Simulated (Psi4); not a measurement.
# AlCNF2 (SMILES N#[C][Al]([F])[F]): a chain of runs

Wanted: a geometry optimisation (HF-3c/MINIX), then the harmonic vibrations of AlCNF2. 

The calculation is run with Psi4 1.11.

## (1) The structure to begin with

AlCNF2: 5 atoms, total charge 0, spin state singlet. As SMILES, `N#[C][Al]([F])[F]`. The coordinates come from a PBE0-D4/def2-TZVP relaxation. The run starts from this shape.

Bond lengths: N1–C2 1.152 Å, C2–Al3 1.905 Å, Al3–F4 1.627 Å, Al3–F5 1.627 Å. Angles: N1–C2–Al3 180.0°, C2–Al3–F4 119.3°, C2–Al3–F5 119.3°, F4–Al3–F5 121.5°.

## (2) A geometry optimisation at HF-3c/MINIX (density fitting) (run 1)

The input, job.dat:

```
memory 1600 mb

molecule mol {
  N      1.528500    -1.248600     1.351800
  C      0.794100    -0.651900     0.694100
  Al    -0.419700     0.334400    -0.393100
  F     -1.703400    -0.425200    -1.042500
  F     -0.149600     1.917700    -0.651800
}

set {
  reference rks
  geom_maxiter 60
}

E = optimize('hf-3c')
```

Run with:

```
$ psi4 job.dat job.out -n 1
```

job.out:

```text
[...]
  Running in c1 symmetry.
[...]
  Nuclear repulsion =  182.900660424394488
[...]
  Multiplicity = 1
[...]
  Nalpha       = 22
  Nbeta        = 22
[...]
    Number of basis functions: 34
[...]
   @DF-RKS iter   1:  -530.07003885067240   -2.02239e+00   1.14589e-02 DIIS/ADIIS
[...]
   @DF-RKS iter   8:  -530.18350967275273   -6.82121e-13   2.24197e-09 DIIS
[...]
    Orbital Energies [Eh]
    ---------------------
    Doubly Occupied:
       1A    -58.162141     2A    -25.998002     3A    -25.997037
       4A    -15.467796     5A    -11.176408     6A     -4.961828
       7A     -3.250899     8A     -3.249273     9A     -3.246755
      10A     -1.569391    11A     -1.556893    12A     -1.242112
      13A     -0.719481    14A     -0.664685    15A     -0.652084
      16A     -0.632696    17A     -0.623182    18A     -0.611659
      19A     -0.606372    20A     -0.517922    21A     -0.495358
      22A     -0.493914
[...]
  @DF-RKS Final Energy:  -530.18350967275273
   => Energetics <=
    Nuclear Repulsion Energy =            188.1569459510705258
    One-Electron Energy =               -1112.7291347551113176
    Two-Electron Energy =                 394.4686805107302803
    Total Energy =                       -530.1835096727528480
[...]
 Multipole Moments:
 ------------------------------------------------------------------------------------
     Multipole            Electronic (a.u.)      Nuclear  (a.u.)        Total (a.u.)
 ------------------------------------------------------------------------------------
 L = 1.  Multiply by 2.5417464519 to convert [e a0] to [Debye]
 Dipole X            :         -2.1420039            1.6239743           -0.5180296
 Dipole Y            :          1.7404823           -1.3195910            0.4208913
 Dipole Z            :         -1.9184016            1.4546221           -0.4637795
 Magnitude           :                                                    0.8127703
[...]
  -Total Gradient:
     Atom            X                  Y                   Z
    ------   -----------------  -----------------  -----------------
       1        0.000027334824    -0.000021690544     0.000022832386
       2       -0.000025151589     0.000019989578    -0.000021946680
       3        0.000050351505    -0.000041869072     0.000051452736
       4        0.000027940545     0.000103555975    -0.000012548059
       5       -0.000080475284    -0.000059985937    -0.000039790383
[...]
    Final optimized geometry and variables:
    Molecular point group: c1
    Full point group: C1
    Geometry (in Angstrom), charge = 0, multiplicity = 1:
    N            1.680546059071    -1.365543851764     1.505229242995
    C            0.954481076305    -0.775592212616     0.854982628100
    AL          -0.262851517931     0.213574051091    -0.235385181625
    F           -1.480816889219    -0.529355235077    -0.845353557501
    F            0.012564786607     1.722421909221    -0.469839801597
    Psi4 run time: 0:00:08.68
[...]
```

The script printed:

```text
Optimizer: Optimization complete!
```

Run time: 11 s. Hardware: 1 thread of AMD EPYC 7R43 (Zen 3), shared host; peak memory 0.21 GiB.

The path in brief:

| step | energy from the first frame kept (eV) | largest force (eV/Å) |
| --- | --- | --- |
| 0 | 0.0000 | 2.7391 |
| 1 | -0.2174 | 0.8175 |
| 2 | -0.2292 | 0.1737 |
| 3 | -0.2301 | 0.0741 |
| 4 | -0.2303 | 0.0169 |
| 5 | -0.2303 | 0.0056 |

After the run. Bond lengths: N1–C2 1.139 Å, C2–Al3 1.910 Å, Al3–F4 1.552 Å, Al3–F5 1.552 Å. Angles: N1–C2–Al3 180.0°, C2–Al3–F4 118.5°, C2–Al3–F5 118.5°, F4–Al3–F5 123.1°.

## (3) Vibrational wavenumbers at HF-3c/MINIX (density fitting) (run 2)

The input, calf2n.py:

```python
import psi4

psi4.set_memory(1600000000)
psi4.set_num_threads(1)
psi4.core.set_output_file('run.log', False)

geom = psi4.geometry("""
0 1
N      1.509134    -1.232872     1.334459
C      0.783069    -0.642920     0.684213
Al    -0.434263     0.346246    -0.406155
F     -1.652229    -0.396683    -1.016123
F     -0.158847     1.855094    -0.640610
units angstrom
""")

options = {'reference': 'rks', 't': 600.0, 'rotational_symmetry_number': 2}
psi4.set_options(options)

e = psi4.frequency('HF-3C')
print(f'total energy {e:.8f} hartree = {e * 27.211386:.5f} eV')
for k in ('ZPVE', 'ENTHALPY', 'GIBBS FREE ENERGY'):
    print(f'{k}: {psi4.variable(k):.8f} Eh')
for k, v in sorted(psi4.core.scalar_variables().items()):
    print(f'{k:45s} {v:18.10f}')
```

Run with:

```
$ python calf2n.py
```

run.log:

```text
[...]
  Running in c1 symmetry.
[...]
  Nuclear repulsion =  188.156947995591139
[...]
  Multiplicity = 1
[...]
  Nalpha       = 22
  Nbeta        = 22
[...]
    Number of basis functions: 34
[...]
   @DF-RKS iter   1:  -530.08795319557817   -1.87012e+00   1.11220e-02 ADIIS/DIIS
[...]
  -Total Gradient:
     Atom            X                  Y                   Z
    ------   -----------------  -----------------  -----------------
       1        0.000027200164    -0.000021585407     0.000022685128
       2       -0.000025092443     0.000019940027    -0.000021832132
       3        0.000050628899    -0.000042016314     0.000051598712
       4        0.000027740389     0.000103468791    -0.000012634192
       5       -0.000080477010    -0.000059807097    -0.000039817514
[...]
   @DF-RKS iter  11:  -530.18350967161882    3.41061e-13   2.01688e-09 DIIS
[...]
    Orbital Energies [Eh]
    ---------------------
    Doubly Occupied:
       1A    -58.162141     2A    -25.998002     3A    -25.997037
       4A    -15.467796     5A    -11.176408     6A     -4.961828
       7A     -3.250899     8A     -3.249273     9A     -3.246755
      10A     -1.569391    11A     -1.556893    12A     -1.242112
      13A     -0.719481    14A     -0.664685    15A     -0.652084
      16A     -0.632696    17A     -0.623182    18A     -0.611659
      19A     -0.606372    20A     -0.517922    21A     -0.495358
      22A     -0.493914
[...]
  @DF-RKS Final Energy:  -530.18350967161882
   => Energetics <=
    Nuclear Repulsion Energy =            188.1569479955911390
    One-Electron Energy =               -1112.7291388025525976
    Two-Electron Energy =                 394.4686825162786477
    Total Energy =                       -530.1835096716188218
[...]
 Multipole Moments:
 ------------------------------------------------------------------------------------
     Multipole            Electronic (a.u.)      Nuclear  (a.u.)        Total (a.u.)
 ------------------------------------------------------------------------------------
 L = 1.  Multiply by 2.5417464519 to convert [e a0] to [Debye]
 Dipole X            :         -2.1420021            1.6239742           -0.5180279
 Dipole Y            :          1.7404817           -1.3195911            0.4208906
 Dipole Z            :         -1.9184014            1.4546220           -0.4637794
 Magnitude           :                                                    0.8127688
[...]
  ==> Harmonic Vibrational Analysis <==
[...]
  Freq [cm^-1]                 142.0556            214.3565            271.2936
[...]
  IR activ [km/mol]            13.1146             53.2539             41.7087
[...]
  Freq [cm^-1]                 399.1826            419.6249            586.8447
[...]
  IR activ [km/mol]            92.9680             11.8116             48.6272
[...]
  Freq [cm^-1]                 953.7749           1147.2293           2509.0979
[...]
  IR activ [km/mol]            121.0301            104.9850            109.4476
[...]
  Total E_0, Enthalpy at 0 [K]                                                         -530.16837476 [Eh]
[...]
  Total H, Enthalpy at  600.00 [K]                                                     -530.15239964 [Eh]
[...]
  Total G, Gibbs energy at  600.00 [K]                                                 -530.23593628 [Eh]
[...]
```

Standard output:

```text
Warning: used thermodynamics relations inappropriate for low-frequency modes: ['142.0556' '214.3565' '271.2936' '399.1826' '419.6249' '586.8447']
total energy -530.18350967 hartree = -14427.02813 eV
ZPVE: 0.01513492 Eh
ENTHALPY: -530.15239964 Eh
GIBBS FREE ENERGY: -530.23593628 Eh
CURRENT ENERGY                                   -530.1835096716
CURRENT REFERENCE ENERGY                         -530.1835096716
DD SOLVATION ENERGY                                 0.0000000000
DISPERSION CORRECTION ENERGY                       -0.0800013809
ENTHALPY                                         -530.1523996437
ENTHALPY CORRECTION                                 0.0311100280
GIBBS FREE ENERGY                                -530.2359362782
GIBBS FREE ENERGY CORRECTION                       -0.0524266066
HF KINETIC ENERGY                                 530.4938949862
HF POTENTIAL ENERGY                             -1060.6774046579
HF TOTAL ENERGY                                  -530.1035082907
HF VIRIAL RATIO                                     1.9994149126
HF3C DISPERSION CORRECTION ENERGY                  -0.0135334897
NUCLEAR REPULSION ENERGY                          188.1569479956
ONE-ELECTRON ENERGY                             -1112.7291388026
PCM POLARIZATION ENERGY                             0.0000000000
PE ENERGY                                           0.0000000000
SCF ITERATION ENERGY                             -530.1835096716
SCF ITERATIONS                                     11.0000000000
SCF TOTAL ENERGY                                 -530.1835096716
THERMAL ENERGY                                   -530.1542997300
THERMAL ENERGY CORRECTION                           0.0292099417
TWO-ELECTRON ENERGY                               394.4686825163
ZERO K ENTHALPY                                  -530.1683747559
ZPVE                                                0.0151349157
```

Wall time 20 s (1 thread of AMD EPYC 7R43 (Zen 3), shared host); peak memory 0.28 GiB.

## (4) Outcome

| quantity | value |
| --- | --- |
| run 1, HF-3c/MINIX: total energy at the end | -530.18351 Eh |
| run 1, HF-3c/MINIX: dipole moment | 2.07 D |
| run 1, HF-3c/MINIX: HOMO energy | -13.44 eV |
| run 1, HF-3c/MINIX: LUMO energy | 2.53 eV |
| run 1, HF-3c/MINIX: HOMO–LUMO gap | 15.97 eV |
| run 2, HF-3c/MINIX: lowest harmonic wavenumber | 142 cm⁻¹ |
| run 2, HF-3c/MINIX: highest harmonic wavenumber | 2509 cm⁻¹ |
| run 2, HF-3c/MINIX: zero-point energy | 39.7 kJ/mol |
| run 2, HF-3c/MINIX: ideal-gas entropy at 600 K (symmetry number 2 as used) | 87.4 cal/(mol K) |

In words: The optimisation (run 1, HF-3c/MINIX) took 6 steps and changed the energy by -0.230 eV. All 9 modes (run 2, HF-3c/MINIX) are real, so the shape is a minimum at this level.
